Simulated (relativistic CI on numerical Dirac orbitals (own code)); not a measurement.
**Ions of uranium: ground levels and radial parameters**

Each member is run with a single configuration, to see the trend of ground level, magnetic moment, spin-orbit coupling and shell size.

Program: relativistic CI on numerical Dirac orbitals (own code) version 3. Level of theory: Dirac-Coulomb-Breit CI, KLI orbitals optimised for each configuration, model QED (radiative potential, 1s self-energy scaled to tabulated hydrogen-like ionisation energies), valence Slater integrals scaled by 0.9. These are calculated values, not measurements, unless marked.

## Step 1: The system

| Quantity | Value |
| --- | --- |
| members | U⁷²⁺ [Ar] 3d2, U⁷³⁺ [Ar] 3d, U⁷⁵⁺ [Ne] 3s2 3p5, U⁷⁶⁺ [Ne] 3s2 3p4, U⁷⁷⁺ [Ne] 3s2 3p3, U⁷⁸⁺ [Ne] 3s2 3p2 |
| Slater scale | 0.9 |

## Step 2: U⁷²⁺, [Ar] 3d2

Settings of the run:

```ini
atom U  Z=92  charge=72  electrons=20
nucleus A=238  rms_radius_fm=5.8571
hamiltonian dirac-coulomb  breit=on  qed=on  c_scale=1
orbitals kli  potential=per-configuration
slater_scale 0.9
correlation none
mixing on
configurations
  [Ar] 3d2
end
```

Launch:

```
> python run_levels.py task.json out
```

The settings of every run stand in task.json; they run in order.

The program writes no log. Results of the run, from its result record (rounded, main fields):

```text
{
  "status": "converged",
  "levels [i, E_cm, J2, conf, term, w_term, jj, w_jj, g]": [
    [0, 0, 4, "3d2", "3F", 0.6997, "3d3/2^2", 0.999, 0.7656],
    [1, 247021.98, 0, "3d2", "3P", 0.6452, "3d3/2^2", 0.9978, "-"],
    [2, 1653165.5, 6, "3d2", "3F", 1, "3d3/2 3d5/2", 1, 1.063],
    [3, 1757409.1, 4, "3d2", "3P", 0.5001, "3d3/2 3d5/2", 0.9989, 1.152],
    [4, 1786167.3, 8, "3d2", "1G", 0.7608, "3d3/2 3d5/2", 0.9978, 1.039],
    [5, 1814888.4, 2, "3d2", "3P", 1, "3d3/2 3d5/2", 1, 1.482],
    [6, 3383339.9, 8, "3d2", "3F", 0.7608, "3d5/2^2", 0.9978, 1.171],
    [7, 3477466.4, 4, "3d2", "1D", 0.4756, "3d5/2^2", 0.9998, 1.188]
  ],
  "n_levels_all": 9,
  "total_energy [Ha]": -21981.895882,
  "configurations [conf, odd, states, E_av_cm, breit_Ha, qed_Ha, corr_Ha]": [
    ["3d2", 0, 45, 2.08179e+06, 32.35, 26.16, "-"]
  ],
  "radial 3d2 [Ha, bohr]": {"<r^-3>(3d)": 1603.3, "<r^1>(3d)": 0.1274, "<r^2>(3d)": 0.018761, "<r^4>(3d)": 0.00058616, "F2(3d,3d)": 3.6636, "F4(3d,3d)": 2.3697, "zeta(3d)": 3.0793}
}
```

It took 0.089 s on 1 thread, shared host.

## Step 3: U⁷³⁺, [Ar] 3d

Changes to the settings of step 2:

```diff
@@ -1,2 +1,2 @@
-atom U  Z=92  charge=72  electrons=20
+atom U  Z=92  charge=73  electrons=19
 nucleus A=238  rms_radius_fm=5.8571
@@ -8,3 +8,3 @@
 configurations
-  [Ar] 3d2
+  [Ar] 3d
 end
```

Result record:

```text
{
  "status": "converged",
  "levels [i, E_cm, J2, conf, term, w_term, jj, w_jj, g]": [
    [0, 0, 3, "3d", "2D", 1, "3d3/2", 1, 0.778],
    [1, 1717985, 5, "3d", "2D", 1, "3d5/2", 1, 1.18]
  ],
  "n_levels_all": 2,
  "total_energy [Ha]": -21650.282289,
  "configurations [conf, odd, states, E_av_cm, breit_Ha, qed_Ha, corr_Ha]": [
    ["3d", 0, 10, 1.03079e+06, 32.08, 26.17, "-"]
  ],
  "radial 3d [Ha, bohr]": {"<r^-3>(3d)": 1625.1, "<r^1>(3d)": 0.12667, "<r^2>(3d)": 0.018539, "<r^4>(3d)": 0.0005714, "zeta(3d)": 3.1241}
}
```

Run time: 0.074 s. Hardware: 1 thread, shared host.

## Step 4: U⁷⁵⁺, [Ne] 3s2 3p5

Changes to the settings of step 3:

```diff
@@ -1,2 +1,2 @@
-atom U  Z=92  charge=73  electrons=19
+atom U  Z=92  charge=75  electrons=17
 nucleus A=238  rms_radius_fm=5.8571
@@ -8,3 +8,3 @@
 configurations
-  [Ar] 3d
+  [Ne] 3s2 3p5
 end
```

Result record:

```text
{
  "status": "converged",
  "levels [i, E_cm, J2, conf, term, w_term, jj, w_jj, g]": [
    [0, 0, 3, "3p5", "2P*", 1, "3p3/2^3", 1, 1.312],
    [1, 8243465.8, 1, "3p5", "2P*", 1, "3p1/2 3p3/2^4", 1, 0.6347]
  ],
  "n_levels_all": 2,
  "total_energy [Ha]": -20954.972785,
  "configurations [conf, odd, states, E_av_cm, breit_Ha, qed_Ha, corr_Ha]": [
    ["3p5", 1, 6, 2.74782e+06, 31.22, 26.11, "-"]
  ],
  "radial 3p5 [Ha, bohr]": {"<r^-3>(3p)": 10508.0, "<r^1>(3p)": 0.13925, "<r^2>(3p)": 0.022605, "<r^4>(3p)": 0.00078926, "zeta(3p)": 25.031}
}
```

Wall time 0.065 s (1 thread, shared host).

## Step 5: U⁷⁶⁺, [Ne] 3s2 3p4

Settings of the run:

```ini
atom U  Z=92  charge=76  electrons=16
nucleus A=238  rms_radius_fm=5.8571
hamiltonian dirac-coulomb  breit=on  qed=on  c_scale=1
orbitals kli  potential=per-configuration
slater_scale 0.9
correlation none
mixing on
configurations
  [Ne] 3s2 3p4
end
```

Result record:

```text
{
  "status": "converged",
  "levels [i, E_cm, J2, conf, term, w_term, jj, w_jj, g]": [
    [0, 0, 4, "3p4", "3P", 0.6745, "3p3/2^2", 0.9999, 1.315],
    [1, 205010.12, 0, "3p4", "1S", 0.6568, "3p3/2^2", 0.9999, "-"],
    [2, 8269433.7, 2, "3p4", "3P", 1, "3p1/2 3p3/2^3", 1, 1.481],
    [3, 8357567.3, 4, "3p4", "1D", 0.6745, "3p1/2 3p3/2^3", 0.9999, 1.138],
    [4, 16726703, 0, "3p4", "3P", 0.6568, "3p3/2^4", 0.9999, "-"]
  ],
  "n_levels_all": 5,
  "total_energy [Ha]": -20592.204595,
  "configurations [conf, odd, states, E_av_cm, breit_Ha, qed_Ha, corr_Ha]": [
    ["3p4", 0, 15, 5.56852e+06, 30.61, 26.04, "-"]
  ],
  "radial 3p4 [Ha, bohr]": {"<r^-3>(3p)": 10612.0, "<r^1>(3p)": 0.13869, "<r^2>(3p)": 0.022425, "<r^4>(3p)": 0.00077614, "F2(3p,3p)": 3.1552, "zeta(3p)": 25.255}
}
```

Wall time 0.075 s (1 thread, shared host).

## Step 6: U⁷⁷⁺, [Ne] 3s2 3p3

Settings of the run:

```ini
atom U  Z=92  charge=77  electrons=15
nucleus A=238  rms_radius_fm=5.8571
hamiltonian dirac-coulomb  breit=on  qed=on  c_scale=1
orbitals kli  potential=per-configuration
slater_scale 0.9
correlation none
mixing on
configurations
  [Ne] 3s2 3p3
end
```

Result record:

```text
{
  "status": "converged",
  "levels [i, E_cm, J2, conf, term, w_term, jj, w_jj, g]": [
    [0, 0, 3, "3p3", "2P*", 0.4926, "3p3/2", 0.9999, 1.319],
    [1, 8236523.4, 3, "3p3", "4S*", 0.555, "3p1/2 3p3/2^2", 0.9998, 1.446],
    [2, 8346192.9, 5, "3p3", "2D*", 1, "3p1/2 3p3/2^2", 1, 1.176],
    [3, 8509408.3, 1, "3p3", "2P*", 1, "3p1/2 3p3/2^2", 1, 0.6342],
    [4, 16785570, 3, "3p3", "2P*", 0.5072, "3p3/2^3", 0.9999, 1.304]
  ],
  "n_levels_all": 5,
  "total_energy [Ha]": -20223.14003,
  "configurations [conf, odd, states, E_av_cm, breit_Ha, qed_Ha, corr_Ha]": [
    ["3p3", 1, 20, 8.35922e+06, 30, 25.98, "-"]
  ],
  "radial 3p3 [Ha, bohr]": {"<r^-3>(3p)": 10716.0, "<r^1>(3p)": 0.13814, "<r^2>(3p)": 0.022247, "<r^4>(3p)": 0.00076333, "F2(3p,3p)": 3.1667, "zeta(3p)": 25.48}
}
```

It took 0.067 s on 1 thread, shared host.

## Step 7: U⁷⁸⁺, [Ne] 3s2 3p2

Settings of the run:

```ini
atom U  Z=92  charge=78  electrons=14
nucleus A=238  rms_radius_fm=5.8571
hamiltonian dirac-coulomb  breit=on  qed=on  c_scale=1
orbitals kli  potential=per-configuration
slater_scale 0.9
correlation none
mixing on
configurations
  [Ne] 3s2 3p2
end
```

Result record:

```text
{
  "status": "converged",
  "levels [i, E_cm, J2, conf, term, w_term, jj, w_jj, g]": [
    [0, 0, 0, "3p2", "3P", 0.6762, "3p1/2^2", 0.9999, "-"],
    [1, 8328153.1, 2, "3p2", "3P", 1, "3p1/2 3p3/2", 1, 1.48],
    [2, 8415560.1, 4, "3p2", "1D", 0.6588, "3p1/2 3p3/2", 0.9999, 1.146],
    [3, 16842860, 4, "3p2", "3P", 0.6588, "3p3/2^2", 0.9999, 1.307],
    [4, 17052015, 0, "3p2", "1S", 0.6762, "3p3/2^2", 0.9999, "-"]
  ],
  "n_levels_all": 5,
  "total_energy [Ha]": -19848.206495,
  "configurations [conf, odd, states, E_av_cm, breit_Ha, qed_Ha, corr_Ha]": [
    ["3p2", 0, 15, 1.12219e+07, 29.4, 25.91, "-"]
  ],
  "radial 3p2 [Ha, bohr]": {"<r^-3>(3p)": 10820.0, "<r^1>(3p)": 0.13759, "<r^2>(3p)": 0.022072, "<r^4>(3p)": 0.00075086, "F2(3p,3p)": 3.1781, "zeta(3p)": 25.706}
}
```

It took 0.071 s on 1 thread, shared host.

## Step 8: The trend

```tsv
ion	open shell	lowest level	LS (%)	g	moment (μB)	ζ (cm⁻¹)	F² (cm⁻¹)	<r> (bohr)
U⁷²⁺	3d	3F2	70	0.766	1.88	675800	804061	0.127
U⁷³⁺	3d	2D3/2	100	0.778	1.51	685700	-	0.127
U⁷⁵⁺	3p	2P°3/2	100	1.312	2.54	5.494e+06	-	0.139
U⁷⁶⁺	3p	3P2	67	1.315	3.22	5.543e+06	692497	0.139
U⁷⁷⁺	3p	2P°3/2 + 2D°	49	1.319	2.55	5.592e+06	695019	0.138
U⁷⁸⁺	3p	3P0	68	-	0.00	5.642e+06	697522	0.138
```

ζ, F² and <r> are unscaled and averaged over j; the moment is g√(J(J+1)) of the lowest level.

## Step 9: What came out

| quantity | value |
| --- | --- |
| lowest levels | U⁷²⁺ 3F2, U⁷³⁺ 2D3/2, U⁷⁵⁺ 2P°3/2, U⁷⁶⁺ 3P2, U⁷⁷⁺ 2P°3/2 + 2D°, U⁷⁸⁺ 3P0 |
| largest moment | 3.22 μB (U⁷⁶⁺) |
| ζ, first and last | 3d 676000, 3p 5.64e+06 cm⁻¹ |
| <r>, first and last | 3d 0.127, 3p 0.138 bohr |

What this shows: The open shell changes along the series (3d, 3p), so ζ and <r> compare only within one shell. The largest moment belongs to U⁷⁶⁺. For U⁷²⁺, U⁷⁶⁺, U⁷⁷⁺, U⁷⁸⁺ the LS label holds under 70 % of the lowest level: spin-orbit coupling mixes terms.
